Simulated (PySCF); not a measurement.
# One shape, several levels: C2H6AlN (SMILES CC#[N+][AlH3-])

Wanted: a comparison of 5 runs (HF/3-21G, TPSSh/STO-3G, CAM-B3LYP/6-31G, PBE0/def2-SVP, PBE/def2-SVPD) of C2H6AlN. 

Program for the calculation: PySCF 2.14.0.

## (1) The system as given

C2H6AlN: 10 atoms, total charge 0, spin state singlet. SMILES: `CC#[N+][AlH3-]`. The coordinates come from a PBE0-D4/def2-TZVP relaxation.

Bond lengths: C1–C2 1.442 Å, C2–N3 1.143 Å, N3–Al4 2.024 Å, C1–H5 1.091 Å, C1–H6 1.091 Å, C1–H7 1.091 Å, Al4–H8 1.600 Å, Al4–H9 1.600 Å, Al4–H10 1.600 Å. Some angles: C1–C2–N3 180.0°, C2–N3–Al4 179.8°, C2–C1–H5 109.6°, C2–C1–H6 109.7°, C2–C1–H7 109.6°, N3–Al4–H8 99.2°, N3–Al4–H9 99.2°, N3–Al4–H10 99.2°, H5–C1–H6 109.3°, H5–C1–H7 109.3°.

## (2) Energy and gradient at HF/3-21G (run 1)

The input, run.py:

```python
from pyscf import gto

mol = gto.M(
    atom='''
C     -1.888781     2.918304    -2.299041
C     -0.651011     1.008169    -0.802000
N      0.331269    -0.505880     0.385504
Al     2.077943    -3.179086     2.490470
H     -2.832510     4.267946    -1.058247
H     -3.285100     2.035424    -3.533221
H     -0.493407     3.909843    -3.448750
H      1.016862    -5.652360     1.112293
H      0.927856    -2.488958     5.200526
H      4.953539    -2.409968     1.958134
''',
    max_memory=1860,
    verbose=3,
    basis='3-21g',
    charge=0,
    spin=0,
    unit='bohr',
)

hf = mol.RHF()
hf.conv_tol = 1e-10
hf.kernel()
if not hf.converged:
    hf = hf.newton().run(hf.mo_coeff, hf.mo_occ)

e_final = hf.e_tot
print('E = %.10f Eh' % e_final)
grad = hf.nuc_grad_method().kernel()
dip = hf.dip_moment()
pop, q = hf.mulliken_pop()
```

Launch:

```console
$ OMP_NUM_THREADS=1 python run.py
```

Output:

```text
converged SCF energy = -373.519903485349
E = -373.5199034853 Eh
--------------- RHF gradients ---------------
         x                y                z
0 C     0.0061141404    -0.0093607319     0.0074253300
1 C    -0.0164012988     0.0252781802    -0.0198386083
2 N     0.0144578806    -0.0223224139     0.0174941545
3 Al     0.0000410478    -0.0000602522     0.0000509481
4 H    -0.0023907126     0.0033729805     0.0042746858
5 H    -0.0037932627    -0.0033641574    -0.0032121499
6 H     0.0046642370     0.0022966140    -0.0029351571
7 H     0.0008085287     0.0042246024     0.0010988334
8 H     0.0009176310     0.0000184526    -0.0043287489
9 H    -0.0044181913    -0.0000832743    -0.0000292877
----------------------------------------------
Dipole moment(X, Y, Z, Debye): -4.02473,  6.18364, -4.85842
 ** Mulliken pop  **
pop of  0 C 1s            1.98853
pop of  0 C 2s            0.35615
pop of  0 C 3s            1.16010
pop of  0 C 2px           0.56385
pop of  0 C 2py           0.54096
pop of  0 C 2pz           0.55618
pop of  0 C 3px           0.53450
pop of  0 C 3py           0.41741
pop of  0 C 3pz           0.49528
pop of  1 C 1s            1.98868
pop of  1 C 2s            0.43520
pop of  1 C 3s            0.51621
pop of  1 C 2px           0.48761
pop of  1 C 2py           0.57887
pop of  1 C 2pz           0.51821
pop of  1 C 3px           0.35397
pop of  1 C 3py           0.23878
pop of  1 C 3pz           0.31531
pop of  2 N 1s            1.99126
pop of  2 N 2s            0.40589
pop of  2 N 3s            1.50569
pop of  2 N 2px           0.55073
pop of  2 N 2py           0.60674
pop of  2 N 2pz           0.56951
pop of  2 N 3px           0.67925
pop of  2 N 3py           0.71313
pop of  2 N 3pz           0.69063
pop of  3 Al 1s           1.99874
pop of  3 Al 2s           1.97883
pop of  3 Al 3s           0.57178
pop of  3 Al 4s           0.36494
pop of  3 Al 2px          1.96185
pop of  3 Al 2py          1.95911
pop of  3 Al 2pz          1.96092
pop of  3 Al 3px          0.39348
pop of  3 Al 3py          0.30753
pop of  3 Al 3pz          0.36452
pop of  3 Al 4px          0.13458
pop of  3 Al 4py          0.09358
pop of  3 Al 4pz          0.12077
pop of  4 H 1s            0.45199
pop of  4 H 2s            0.24677
pop of  5 H 1s            0.45195
pop of  5 H 2s            0.24686
pop of  6 H 1s            0.45196
pop of  6 H 2s            0.24679
pop of  7 H 1s            0.40013
pop of  7 H 2s            0.91129
pop of  8 H 1s            0.40012
pop of  8 H 2s            0.91135
pop of  9 H 1s            0.40011
pop of  9 H 2s            0.91138
 ** Mulliken atomic charges  **
charge of    0C =     -0.61296
charge of    1C =      0.56716
charge of    2N =     -0.71284
charge of    3Al =      0.78936
charge of    4H =      0.30124
charge of    5H =      0.30119
charge of    6H =      0.30124
charge of    7H =     -0.31143
charge of    8H =     -0.31146
charge of    9H =     -0.31149
```

It took 4.2 s on 1 thread of Intel Xeon at 2.50GHz (Skylake/Cascade Lake), shared host; peak memory 0.12 GiB.

## (3) Energy and gradient at TPSSh/STO-3G (run 2)

The input, calc.py:

```python
from pyscf import gto, dft

mol = gto.M(
    atom='''
C       -0.999500       1.544300      -1.216600
C       -0.344500       0.533500      -0.424400
N        0.175300      -0.267700       0.204000
Al       1.099600      -1.682300       1.317900
H       -1.498900       2.258500      -0.560000
H       -1.738400       1.077100      -1.869700
H       -0.261100       2.069000      -1.825000
H        0.538100      -2.991100       0.588600
H        0.491000      -1.317100       2.752000
H        2.621300      -1.275300       1.036200
''',
    spin=0,
    charge=0,
    basis='sto-3g',
    verbose=3,
    max_memory=1860,
)

mf = dft.RKS(mol, xc='tpssh')
mf.grids.level = 5
mf.conv_tol = 1e-10
mf.kernel()
if not mf.converged:
    mf = mf.newton().run(mf.mo_coeff, mf.mo_occ)

energy = mf.e_tot
print(f'total energy: {energy:.8f} hartree')
grad = mf.nuc_grad_method().kernel()
mf.analyze()
```

Launch:

```console
$ OMP_NUM_THREADS=1 python calc.py
```

Output:

```text
converged SCF energy = -372.421573463049
total energy: -372.42157346 hartree
--------------- RKS gradients ---------------
         x                y                z
0 C     0.0101773311    -0.0156259145     0.0123461063
1 C     0.0455450643    -0.0701737809     0.0550440739
2 N    -0.0661204892     0.1018185884    -0.0799014216
3 Al    -0.0068746600     0.0104774328    -0.0082638226
4 H     0.0060796045    -0.0087686504    -0.0064185517
5 H     0.0086521876     0.0041126825     0.0078430259
6 H    -0.0074215652    -0.0066872085     0.0073821982
7 H    -0.0116858402    -0.0300300478    -0.0152557054
8 H    -0.0127317469     0.0069754722     0.0325827148
9 H     0.0343786806     0.0078981324    -0.0053580703
----------------------------------------------
**** MO energy ****
MO #1   energy= -55.2157930129445  occ= 2
MO #2   energy= -14.1758690973712  occ= 2
MO #3   energy= -10.0716423865847  occ= 2
MO #4   energy= -10.0690454263506  occ= 2
MO #5   energy= -3.82169465975829  occ= 2
MO #6   energy= -2.30936883341817  occ= 2
MO #7   energy= -2.30111880457881  occ= 2
MO #8   energy= -2.30111692034237  occ= 2
MO #9   energy= -0.935867270941539 occ= 2
MO #10  energy= -0.77486225765506  occ= 2
MO #11  energy= -0.517183227420606 occ= 2
MO #12  energy= -0.465524181311893 occ= 2
MO #13  energy= -0.46550210278626  occ= 2
MO #14  energy= -0.424902056460388 occ= 2
MO #15  energy= -0.34309794825761  occ= 2
MO #16  energy= -0.343093137551158 occ= 2
MO #17  energy= -0.240471757399963 occ= 2
MO #18  energy= -0.140906922868292 occ= 2
MO #19  energy= -0.140893785752784 occ= 2
MO #20  energy= 0.053080102822902  occ= 0
MO #21  energy= 0.0530905150748568 occ= 0
MO #22  energy= 0.246335736105155  occ= 0
MO #23  energy= 0.337854616636483  occ= 0
MO #24  energy= 0.356760950847326  occ= 0
MO #25  energy= 0.392300277018747  occ= 0
MO #26  energy= 0.392364585197239  occ= 0
MO #27  energy= 0.403984211702243  occ= 0
MO #28  energy= 0.50734188925051   occ= 0
MO #29  energy= 0.507464397199967  occ= 0
MO #30  energy= 0.949560004621445  occ= 0
 ** Mulliken atomic charges  **
charge of    0C =     -0.11994
charge of    1C =      0.09710
charge of    2N =     -0.05230
charge of    3Al =      0.52480
charge of    4H =      0.09437
charge of    5H =      0.09436
charge of    6H =      0.09438
charge of    7H =     -0.24424
charge of    8H =     -0.24425
charge of    9H =     -0.24427
Dipole moment(X, Y, Z, Debye): -3.13215,  4.81172, -3.78076
```

It took 33 s on 1 thread of Intel Xeon at 2.50GHz (Skylake/Cascade Lake), shared host; peak memory 0.37 GiB.

Runs 3 to 4 aren't shown in full; the table further down has their settings and results.

## (4) Energy and gradient at PBE/def2-SVPD (run 5)

The input, job.py:

```python
# CC#[N+][AlH3-]
import pyscf.grad
from pyscf import gto, dft

system = gto.Mole()
system.atom = [
    ('C', (-0.999500, 1.544300, -1.216600)),
    ('C', (-0.344500, 0.533500, -0.424400)),
    ('N', (0.175300, -0.267700, 0.204000)),
    ('Al', (1.099600, -1.682300, 1.317900)),
    ('H', (-1.498900, 2.258500, -0.560000)),
    ('H', (-1.738400, 1.077100, -1.869700)),
    ('H', (-0.261100, 2.069000, -1.825000)),
    ('H', (0.538100, -2.991100, 0.588600)),
    ('H', (0.491000, -1.317100, 2.752000)),
    ('H', (2.621300, -1.275300, 1.036200)),
]
system.spin = 0
system.max_memory = 1860
system.charge = 0
system.basis = 'def2-svpd'
system.verbose = 3
system.build()

myscf = dft.RKS(system, xc='pbe')
myscf.conv_tol = 1e-10
myscf.grids.level = 5
myscf.kernel()
if not myscf.converged:
    myscf = myscf.newton().run(myscf.mo_coeff, myscf.mo_occ)

e_tot = myscf.e_tot
print('Final energy', e_tot)
grad = myscf.Gradients().kernel()
myscf.analyze()
```

Launch:

```console
$ OMP_NUM_THREADS=1 python job.py
```

Output:

```text
converged SCF energy = -376.492273960493
Final energy -376.4922739604933
[... 20 lines left out ...]
MO #12  energy= -0.464472316207634 occ= 2
[... 11 lines left out ...]
MO #24  energy= 0.02664122674609   occ= 0
[... 11 lines left out ...]
MO #36  energy= 0.140007151162446  occ= 0
[... 11 lines left out ...]
MO #48  energy= 0.273888475573314  occ= 0
[... 11 lines left out ...]
MO #60  energy= 0.393548139719639  occ= 0
[... 11 lines left out ...]
MO #72  energy= 0.573024274806308  occ= 0
[... 11 lines left out ...]
MO #84  energy= 0.851179883940766  occ= 0
[... 11 lines left out ...]
MO #96  energy= 1.23179109636477   occ= 0
[... 11 lines left out ...]
MO #108 energy= 1.7484098907868    occ= 0
[... 11 lines left out ...]
MO #120 energy= 2.1859300208556    occ= 0
[... 11 lines left out ...]
MO #132 energy= 3.54286985488741   occ= 0
[... 11 lines left out ...]
Dipole moment(X, Y, Z, Debye): -3.66569,  5.63299, -4.42539
```

Wall time 1.9 min (1 thread of Intel Xeon at 2.50GHz (Skylake/Cascade Lake), shared host); peak memory 1.4 GiB.

## (5) The series

```csv
run,level,integration grid,energy (Eh),dipole moment (D),HOMO energy (eV),LUMO energy (eV),wall time
1,HF/3-21G,–,-373.519903,8.83,-10.05,3.66,4.2 s
2,TPSSh/STO-3G,5,-372.421573,6.87,-3.83,1.44,33 s
3,CAM-B3LYP/6-31G,5,-376.832389,8.40,-8.51,0.66,62 s
4,PBE0/def2-SVP,5,-376.523210,8.40,-7.11,-0.74,63 s
5,PBE/def2-SVPD,5,-376.492274,8.05,-5.94,-1.89,1.9 min
```

## (6) What came out

| quantity | value |
| --- | --- |
| run 5: total energy | -376.49227 Eh |
| run 5: dipole moment | 8.05 D |
| run 5: HOMO energy | -5.94 eV |
| run 5: LUMO energy | -1.89 eV |
| run 5: HOMO–LUMO gap | 4.06 eV |
| run 5: largest force on an atom | 2.705 eV/Å |

**Reading.** The dipole moment (its size) runs from 6.87 D (TPSSh/STO-3G) to 8.83 D (HF/3-21G). The two ends differ in method and basis. The HOMO–LUMO gap runs from 4.06 eV (PBE/def2-SVPD) to 13.71 eV (HF/3-21G). Totals of different functionals can't be ranked against each other. In run 2 the basis is minimal, so the values are rough. All runs together took 4.6 min, the longest 1.9 min.
